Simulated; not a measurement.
# FCI/STO-3G run of SiO (SMILES O=[Si])

What is the electronic atomisation energy of SiO at FCI/STO-3G? 

Program for the calculation: unnamed code.

55 further runs of the same task are left out: 15 that didn't finish, 40 set aside as unsound or not needed.

## Step 1: The molecule

SiO has 2 atoms, charge 0, and is taken as a singlet. As SMILES, `O=[Si]`. The shape is that of a PBE0-D4/def2-TZVP optimisation.

Bond lengths: O1–Si2 1.509 Å.

## Step 2: A single-point energy at FCI/STO-3G

File input.yaml:

```yaml
crystal:
  periodic: [false, false, false]
  atoms:
    - {symbol: O, position_ang: [-0.640700, 0.231500, -0.324000]}
    - {symbol: Si, position_ang: [0.640700, -0.231500, 0.324000]}
basis:
  gaussian: {orbitals: STO-3G}
correlation: {method: fci, frozen_orbitals: {O: 1, Si: 5}}
accuracy: high
```

Run with:

```sh
dft run input.yaml --threads 1 --pin off --max-ram 2610MiB --events-out events.jsonl --progress --plain --runs-dir runs
```

The program printed:

```text
Warning: RAYON_NUM_THREADS=1 ignored (pool sized by the plan → 1); use --threads N
Functional definition: HF
  name "HF"
  exchange = exact_x
  correlation = 0
224 factors; integrals over basis functions are off by at most 2.4e-8 eV
mean field evaluation 1: about -9774.6778 eV, gradient 3.4e1 eV
mean field evaluation 2: about -9774.6965 eV, gradient 3.4e1 eV
mean field evaluation 4: about -9779.6965 eV, gradient 3.6e0 eV
mean field evaluation 8: about -9779.7303 eV, gradient 3.2e-2 eV
mean field -9779.73026266 eV, -359.3984582135 hartree, gradient 8.1e-8 eV, S^2 0.000000; 0 other end points of the search recorded, 0 dependent functions left out; unrestricted orbitals would lower it
mean field evaluation 16: about -9779.7544 eV, gradient 3.8e-1 eV
6 core orbitals not correlated: weight in the atoms' cores, before any rotation towards them, 1.000 or more for the frozen orbitals, at most 0.000 for the correlated occupied ones
reference -9779.73026266 eV, -359.3984582135 hartree; 5, 5 occupied and 3, 3 virtual orbitals, 224 factors
state -9783.74060147 eV, -359.5458354464 hartree
Total energy: -9783.74060147 eV, -359.5458354464 hartree
```

It took 0.16 s on 1 thread of Arm Neoverse V1, shared host.

## Step 3: The O atom at the same level

File job.yaml:

```yaml
crystal:
  periodic: [false, false, false]
  atoms:
    - {symbol: O, position_ang: [0.000000, 0.000000, 0.000000]}
basis:
  gaussian: {orbitals: STO-3G}
magnetization: {spin_polarized: true, initial_magnetization: 2}
correlation: {method: fci, frozen_orbitals: {O: 1}}
accuracy: high
```

Run the same way, it converges to -73.80415 Eh (log not shown).

## Step 4: The Si atom at the same level

File input.yaml:

```yaml
crystal:
  periodic: [false, false, false]
  atoms:
    - {symbol: Si, position_ang: [0.000000, 0.000000, 0.000000]}
basis:
  gaussian: {orbitals: STO-3G}
correlation: {method: fci, frozen_orbitals: {Si: 5}}
accuracy: high
magnetization: {spin_polarized: true, initial_magnetization: 2}
```

Run the same way, it converges to -285.47962 Eh (log not shown).

## Step 5: What came out

At FCI/STO-3G, 6 core orbitals frozen:

```
                                             quantity          value
                               molecule: total energy  -359.54584 Eh
molecule: correlation energy (6 core orbitals frozen)     -147.4 mEh
                                 O atom: total energy   -73.80415 Eh
   O atom: correlation energy (1 core orbital frozen)        0.0 mEh
                                Si atom: total energy  -285.47962 Eh
 Si atom: correlation energy (5 core orbitals frozen)      -13.4 mEh
                        electronic atomisation energy       7.131 eV
```

Taking the molecule apart into free atoms costs 7.13 eV (688 kJ/mol), before zero-point energy and without spin-orbit coupling. In a minimal basis such a difference can be off by several eV, whatever the method. The restricted solution (molecule) is unstable to spin breaking: an unrestricted one lies lower.
